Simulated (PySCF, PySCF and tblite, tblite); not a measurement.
# C6H8N2O: a path driven as rotation about a bond, and NMR exchange, part 2 of 2

PySCF and tblite. Atoms count from 0. The steps go on from the part before.

### Step 10. The path in numbers

Job settings and geometry (Å):

```
{"job": {"smiles": "C=C/C=C(/N=C)C(N)=O", "charge": 0, "mult": 1, "motion": "rotation", "what": "amide", "atoms": [6, 7], "drives": [{"terms": [["t", [3, 6, 7, 15], 0.25], ["t", [3, 6, 7, 16], 0.25], ["t", [8, 6, 7, 15], 0.25], ["t", [8, 6, 7, 16], 0.25]], "by": 180, "n": 12}], "flip": [6, 7], "study": "path", "level": {"kind": "nmr", "xc": "PBE0", "basis": "pcSseg-1"}, "fields": [80, 250, 700], "first": 5, "seed": 747, "kind": "path"}, "charge": 0, "multiplicity": 1}
C     -2.985064    -1.057067     0.167034
C     -1.655372    -1.058735     0.262998
C     -0.864058     0.104882    -0.016386
C      0.483743     0.200634     0.072800
N      1.165885     1.325630    -0.349417
C      0.814621     2.503274    -0.080866
C      1.380590    -0.932452     0.464668
N      2.653536    -0.763515     0.044710
O      1.023255    -1.904490     1.097808
H     -3.531832    -0.176237    -0.132028
H     -3.571117    -1.930336     0.394095
H     -1.123346    -1.941717     0.583065
H     -1.402114     0.973954    -0.382986
H      1.389450     3.314901    -0.502589
H     -0.025734     2.765208     0.565243
H      2.903128     0.059576    -0.476812
H      3.337428    -1.471481     0.249822
```

Output:

```text
stationary points (kcal/mol above the start)
  n  kind          group   xTB      DFT    lowest mode
  0  minimum      C1       0.00     0.00      46.5
  1  saddle       C1      17.46    22.68    -478.6
  2  saddle       C1      17.92    21.16    -445.8
  3  minimum      C1      -0.00     0.00      46.7

GFN2-xTB energies: T/K, barrier G, reaction G (kcal/mol), k forward, k back (1/s)
 150.00    16.78     0.00   2.54e-12   2.55e-12
 200.00    16.77     0.00   4.77e-06   4.77e-06
 250.00    16.78     0.00     0.0282     0.0283
 298.15    16.82     0.00       7.75       7.78
 350.00    16.88     0.00        583        585
 400.00    16.95     0.00    1.3e+04    1.3e+04
 500.00    17.14     0.00   9.98e+05      1e+06

PBE0/pcSseg-1 + D3(BJ) energies: T/K, barrier G, reaction G (kcal/mol), k forward, k back (1/s)
 150.00    20.62     0.00   5.79e-18    5.8e-18
 200.00    20.63     0.00   2.45e-10   2.46e-10
 250.00    20.67     0.00   9.54e-06   9.56e-06
 298.15    20.72     0.00    0.00895    0.00897
 350.00    20.79     0.00       1.75       1.75
 400.00    20.88     0.00         78       78.3
 500.00    21.09     0.00   1.61e+04   1.61e+04
```

Barriers by level (kcal/mol; entropies in cal/(mol K)). Zero-point and thermal terms come from xTB in every row. ΔG‡ leaves symmetry out; the rate counts equivalent paths (a factor of 2) and all 2 saddles; effective ΔG‡, where given, is the barrier that would give that rate by Eyring's equation alone:

```csv
level,ΔE‡,with zero-point,ΔH‡,ΔS‡,ΔG‡ (298 K),ΔE of reaction,k at 298 K (1/s),effective ΔG‡
GFN2-xTB,17.46,16.86,16.67,-0.5,16.82,0.00,7.8,16.24
PBE0/pcSseg-1 + D3(BJ),21.16,20.63,20.37,-1.2,20.72,0.00,0.0089,20.25
```

Sites that the driver pairs across this motion, and where their lines would merge (no couplings; faster rotations or exchange between molecules can average them sooner):

```csv
nucleus,sites: shielding (ppm),proton frequency (MHz),spread (Hz),coalescence (K),lines at 298 K
¹H,H15: 24.67; H16: 26.97,80,183,426,2
¹H,H15: 24.67; H16: 26.97,250,573,447,2
¹H,H15: 24.67; H16: 26.97,700,1605,467,2
```

### Step 11. Shieldings, start: PBE0/pcSseg-1

Job settings and geometry (Å):

```
{"job": {"kind": "nmr", "xc": "PBE0", "basis": "pcSseg-1", "grid": 0, "pop": false}, "charge": 0, "multiplicity": 1}
C     -2.985064    -1.057067     0.167034
C     -1.655372    -1.058735     0.262998
C     -0.864058     0.104882    -0.016386
C      0.483743     0.200634     0.072800
N      1.165885     1.325630    -0.349417
C      0.814621     2.503274    -0.080866
C      1.380590    -0.932452     0.464668
N      2.653536    -0.763515     0.044710
O      1.023255    -1.904490     1.097808
H     -3.531832    -0.176237    -0.132028
H     -3.571117    -1.930336     0.394095
H     -1.123346    -1.941717     0.583065
H     -1.402114     0.973954    -0.382986
H      1.389450     3.314901    -0.502589
H     -0.025734     2.765208     0.565243
H      2.903128     0.059576    -0.476812
H      3.337428    -1.471481     0.249822
```

Output:

```text
final grid: 14688 points
cycle   1  E = -417.3901050777  dE =  1.580e+00  |g| = 8.688e-01  |ddm| = 3.909e+00
cycle   2  E = -416.7567817470  dE =  6.333e-01  |g| = 1.935e+00  |ddm| = 2.871e+00
cycle   3  E = -417.5337922772  dE = -7.770e-01  |g| = 2.483e-01  |ddm| = 2.298e+00
cycle   4  E = -417.5450533538  dE = -1.126e-02  |g| = 1.206e-01  |ddm| = 2.995e-01
cycle   5  E = -417.5476397230  dE = -2.586e-03  |g| = 4.414e-02  |ddm| = 9.810e-02
cycle   6  E = -417.5480512738  dE = -4.116e-04  |g| = 1.144e-02  |ddm| = 3.409e-02
cycle   7  E = -417.5480755056  dE = -2.423e-05  |g| = 5.148e-03  |ddm| = 1.303e-02
cycle   8  E = -417.5480816601  dE = -6.155e-06  |g| = 1.115e-03  |ddm| = 5.438e-03
cycle   9  E = -417.5480819252  dE = -2.651e-07  |g| = 5.121e-04  |ddm| = 1.396e-03
cycle  10  E = -417.5480819942  dE = -6.898e-08  |g| = 1.076e-04  |ddm| = 6.160e-04
cycle  11  E = -417.5480819967  dE = -2.482e-09  |g| = 4.695e-05  |ddm| = 1.320e-04
cycle  12  E = -417.5480819971  dE = -4.844e-10  |g| = 1.614e-05  |ddm| = 5.334e-05
converged SCF energy = -417.5480819971

GIAO shielding tensors (ppm)
atom      isotropic    diamagn.    paramagn.     s11        s22        s33       span
  0 C       54.655     253.714    -199.059    -57.164     61.956    159.173    216.337
  1 C       43.767     253.933    -210.167    -71.920     30.849    172.370    244.290
  2 C       56.302     256.680    -200.379    -16.205     45.861    139.249    155.453
  3 C       39.928     258.566    -218.638    -46.476     43.050    123.211    169.686
  4 N     -127.053     332.698    -459.752   -433.984   -172.401    225.225    659.209
  5 C       36.750     255.577    -218.826    -45.932     24.319    131.864    177.796
  6 C       20.894     243.804    -222.910    -70.492     39.417     93.756    164.248
  7 N      148.535     323.090    -174.555     50.917    166.661    228.026    177.109
  8 O      -58.484     402.744    -461.228   -331.629   -179.885    336.062    667.691
  9 H       25.954      31.190      -5.236     22.468     25.663     29.732      7.264
 10 H       25.900      28.303      -2.403     23.271     25.126     29.305      6.034
 11 H       23.081      31.990      -8.909     18.647     21.079     29.517     10.870
 12 H       25.772      35.457      -9.684     23.732     24.018     29.567      5.835
 13 H       24.690      29.147      -4.457     22.758     24.629     26.683      3.925
 14 H       24.044      32.164      -8.119     21.768     24.005     26.360      4.593
 15 H       24.626      33.327      -8.702     17.697     25.843     30.336     12.639
 16 H       26.907      29.161      -2.255     22.944     23.624     34.151     11.207
```

Run time: 38 s. Hardware: 1 thread of Intel Xeon at 2.50GHz, shared host; peak memory 0.87 GiB.

This run: HOMO -6.53 eV, LUMO -1.91 eV; dipole 3.58 D.

The input is unsound on purpose (integration grid far too coarse), so these values are not to be used.

### Step 12. Single-point energy, saddle of leg 1: PBE0/pcSseg-1

Job settings and geometry (Å):

```
{"job": {"kind": "sp", "xc": "PBE0", "basis": "pcSseg-1", "grid": 0, "pop": false}, "charge": 0, "multiplicity": 1}
C     -3.018149    -1.082863     0.165469
C     -1.683082    -1.078463     0.158442
C     -0.923748     0.086503    -0.181290
C      0.432654     0.209006    -0.184431
N      1.041708     1.324184    -0.709208
C      0.829983     2.507214    -0.358768
C      1.374811    -0.856028     0.213484
N      2.738437    -0.458814     0.025016
O      1.064736    -1.929922     0.671668
H     -3.589192    -0.205003    -0.092657
H     -3.580434    -1.958578     0.438159
H     -1.130833    -1.964406     0.431208
H     -1.493185     0.949372    -0.512366
H      1.325490     3.298619    -0.901927
H      0.187248     2.798583     0.477005
H      3.219506    -0.491381     0.920693
H      3.204050    -1.148023    -0.560496
```

Output:

```text
final grid: 14688 points
cycle   1  E = -417.3589050442  dE =  1.528e+00  |g| = 8.610e-01  |ddm| = 3.904e+00
cycle   2  E = -416.9420278330  dE =  4.169e-01  |g| = 1.698e+00  |ddm| = 2.421e+00
cycle   3  E = -417.5009667960  dE = -5.589e-01  |g| = 2.267e-01  |ddm| = 1.804e+00
cycle   4  E = -417.5107895565  dE = -9.823e-03  |g| = 9.539e-02  |ddm| = 3.013e-01
cycle   5  E = -417.5122944852  dE = -1.505e-03  |g| = 4.122e-02  |ddm| = 8.271e-02
cycle   6  E = -417.5126295408  dE = -3.351e-04  |g| = 1.194e-02  |ddm| = 3.292e-02
cycle   7  E = -417.5126612448  dE = -3.170e-05  |g| = 4.002e-03  |ddm| = 1.434e-02
cycle   8  E = -417.5126650206  dE = -3.776e-06  |g| = 1.163e-03  |ddm| = 4.451e-03
cycle   9  E = -417.5126653077  dE = -2.872e-07  |g| = 3.752e-04  |ddm| = 1.272e-03
cycle  10  E = -417.5126653430  dE = -3.528e-08  |g| = 6.868e-05  |ddm| = 5.340e-04
cycle  11  E = -417.5126653438  dE = -8.038e-10  |g| = 4.454e-05  |ddm| = 1.021e-04
cycle  12  E = -417.5126653443  dE = -4.410e-10  |g| = 1.196e-05  |ddm| = 4.273e-05
converged SCF energy = -417.5126653443
```

Wall time 13 s (1 thread of Intel Xeon at 2.50GHz, shared host); peak memory 0.55 GiB.

Key values: HOMO -6.30 eV, LUMO -2.16 eV; dipole 1.95 D.

The input is unsound on purpose (integration grid far too coarse), so these values are not to be used.

**Single-point energy: PBE0/pcSseg-1**

Job settings and geometry (Å):

```
{"job": {"kind": "sp", "xc": "PBE0", "basis": "pcSseg-1", "grid": 0, "pop": false}, "charge": 0, "multiplicity": 1}
C     -2.963452    -1.094750     0.072627
C     -1.632597    -1.049958     0.153104
C     -0.887597     0.136514    -0.148164
C      0.457914     0.290972    -0.053658
N      1.095554     1.425755    -0.514859
C      0.710241     2.598502    -0.277051
C      1.396539    -0.798389     0.355201
N      2.730695    -0.669805    -0.133200
O      1.076122    -1.726485     1.047082
H     -3.543433    -0.235690    -0.226122
H     -3.515601    -1.984780     0.317982
H     -1.071712    -1.913526     0.477318
H     -1.456660     0.971642    -0.545853
H      1.256232     3.414250    -0.727440
H     -0.132146     2.851395     0.370268
H      2.717077    -0.616400    -1.147850
H      3.125972     0.210319     0.186623
```

Output:

```text
final grid: 14688 points
cycle   1  E = -417.3545186926  dE =  1.528e+00  |g| = 8.733e-01  |ddm| = 3.897e+00
cycle   2  E = -416.8551810878  dE =  4.993e-01  |g| = 1.805e+00  |ddm| = 2.427e+00
cycle   3  E = -417.5035399057  dE = -6.484e-01  |g| = 2.148e-01  |ddm| = 1.882e+00
cycle   4  E = -417.5118705304  dE = -8.331e-03  |g| = 1.045e-01  |ddm| = 2.668e-01
cycle   5  E = -417.5137532202  dE = -1.883e-03  |g| = 4.219e-02  |ddm| = 9.164e-02
cycle   6  E = -417.5141194664  dE = -3.662e-04  |g| = 1.029e-02  |ddm| = 3.323e-02
cycle   7  E = -417.5141412804  dE = -2.181e-05  |g| = 4.088e-03  |ddm| = 1.235e-02
cycle   8  E = -417.5141449177  dE = -3.637e-06  |g| = 1.174e-03  |ddm| = 4.458e-03
cycle   9  E = -417.5141452214  dE = -3.037e-07  |g| = 4.377e-04  |ddm| = 1.392e-03
cycle  10  E = -417.5141452698  dE = -4.839e-08  |g| = 8.142e-05  |ddm| = 5.918e-04
cycle  11  E = -417.5141452713  dE = -1.499e-09  |g| = 3.607e-05  |ddm| = 1.131e-04
cycle  12  E = -417.5141452715  dE = -2.748e-10  |g| = 1.196e-05  |ddm| = 3.637e-05
converged SCF energy = -417.5141452715
```

Run time: 13 s. Hardware: 1 thread of Intel Xeon at 2.50GHz, shared host; peak memory 0.55 GiB.

This run: HOMO -6.71 eV, LUMO -2.27 eV; dipole 4.65 D.

The input is unsound on purpose (integration grid far too coarse), so these values are not to be used.

### Step 13. Second level: PBE0/pcSseg-1 + D3(BJ)

Job settings and geometry (Å):

```
{"job": {"smiles": "C=C/C=C(/N=C)C(N)=O", "charge": 0, "mult": 1, "motion": "rotation", "what": "amide", "atoms": [6, 7], "drives": [{"terms": [["t", [3, 6, 7, 15], 0.25], ["t", [3, 6, 7, 16], 0.25], ["t", [8, 6, 7, 15], 0.25], ["t", [8, 6, 7, 16], 0.25]], "by": 180, "n": 12}], "flip": [6, 7], "study": "path", "level": {"kind": "nmr", "xc": "PBE0", "basis": "pcSseg-1", "bad": "integration grid far too coarse", "grid": 0}, "fields": [80, 250, 700], "first": 5, "seed": 747, "kind": "pathvar"}, "charge": 0, "multiplicity": 1}
C     -2.985064    -1.057067     0.167034
C     -1.655372    -1.058735     0.262998
C     -0.864058     0.104882    -0.016386
C      0.483743     0.200634     0.072800
N      1.165885     1.325630    -0.349417
C      0.814621     2.503274    -0.080866
C      1.380590    -0.932452     0.464668
N      2.653536    -0.763515     0.044710
O      1.023255    -1.904490     1.097808
H     -3.531832    -0.176237    -0.132028
H     -3.571117    -1.930336     0.394095
H     -1.123346    -1.941717     0.583065
H     -1.402114     0.973954    -0.382986
H      1.389450     3.314901    -0.502589
H     -0.025734     2.765208     0.565243
H      2.903128     0.059576    -0.476812
H      3.337428    -1.471481     0.249822
```

Output:

```text
stationary points (kcal/mol above the start)
  n  kind          group   xTB      DFT    lowest mode
  0  minimum      C1       0.00     0.00      46.5
  1  saddle       C1      17.46    22.31    -478.6
  2  saddle       C1      17.92    21.24    -445.8
  3  minimum      C1      -0.00     0.00      46.7

GFN2-xTB energies: T/K, barrier G, reaction G (kcal/mol), k forward, k back (1/s)
 150.00    16.78     0.00   2.54e-12   2.55e-12
 200.00    16.77     0.00   4.77e-06   4.77e-06
 250.00    16.78     0.00     0.0282     0.0283
 298.15    16.82     0.00       7.75       7.78
 350.00    16.88     0.00        583        585
 400.00    16.95     0.00    1.3e+04    1.3e+04
 500.00    17.14     0.00   9.98e+05      1e+06

PBE0/pcSseg-1 + D3(BJ) energies: T/K, barrier G, reaction G (kcal/mol), k forward, k back (1/s)
 150.00    20.70     0.00   4.53e-18   4.53e-18
 200.00    20.72     0.00   2.12e-10   2.12e-10
 250.00    20.75     0.00   8.81e-06   8.83e-06
 298.15    20.80     0.00    0.00863    0.00865
 350.00    20.88     0.00       1.74       1.74
 400.00    20.96     0.00       79.1       79.3
 500.00    21.18     0.00   1.66e+04   1.67e+04
```

This level is unsound on purpose: integration grid far too coarse. Its values are not to be used.

Barriers by level (kcal/mol; entropies in cal/(mol K)). Zero-point and thermal terms come from xTB in every row. ΔG‡ leaves symmetry out; the rate counts equivalent paths (a factor of 2) and all 2 saddles; effective ΔG‡, where given, is the barrier that would give that rate by Eyring's equation alone:

```csv
level,ΔE‡,with zero-point,ΔH‡,ΔS‡,ΔG‡ (298 K),ΔE of reaction,k at 298 K (1/s),effective ΔG‡
GFN2-xTB,17.46,16.86,16.67,-0.5,16.82,0.00,7.8,16.24
PBE0/pcSseg-1 + D3(BJ),21.24,20.71,20.45,-1.2,20.80,0.00,0.0086,20.27
```

### Step 14. What came out

The summary covers parts 1 to 2.

| quantity | value |
| --- | --- |
| barrier (PBE0/pcSseg-1 + D3(BJ)) | ΔE‡ 21.2, ΔG‡(298 K) 20.7 kcal/mol |
| barrier (GFN2-xTB) | ΔE‡ 17.5 kcal/mol |
| rate at 298 K | 0.0089 s⁻¹ |
| end of the path | the start, renumbered or mirrored |
| coalescence of ¹H H15 | 467 K at 700 MHz |

What this shows: The barrier is 21.2 kcal/mol at the DFT level (xTB: 17.5); with thermal terms and the count of paths the DFT value gives a rate of 0.0089 s⁻¹ at 298 K. An error of 1.4 kcal/mol changes that rate tenfold. The ¹H lines of H15 and its partners, 1605 Hz apart at 700 MHz, merge at 467 K, so by this path alone the exchange at 298 K is slow for them; other paths were not followed.
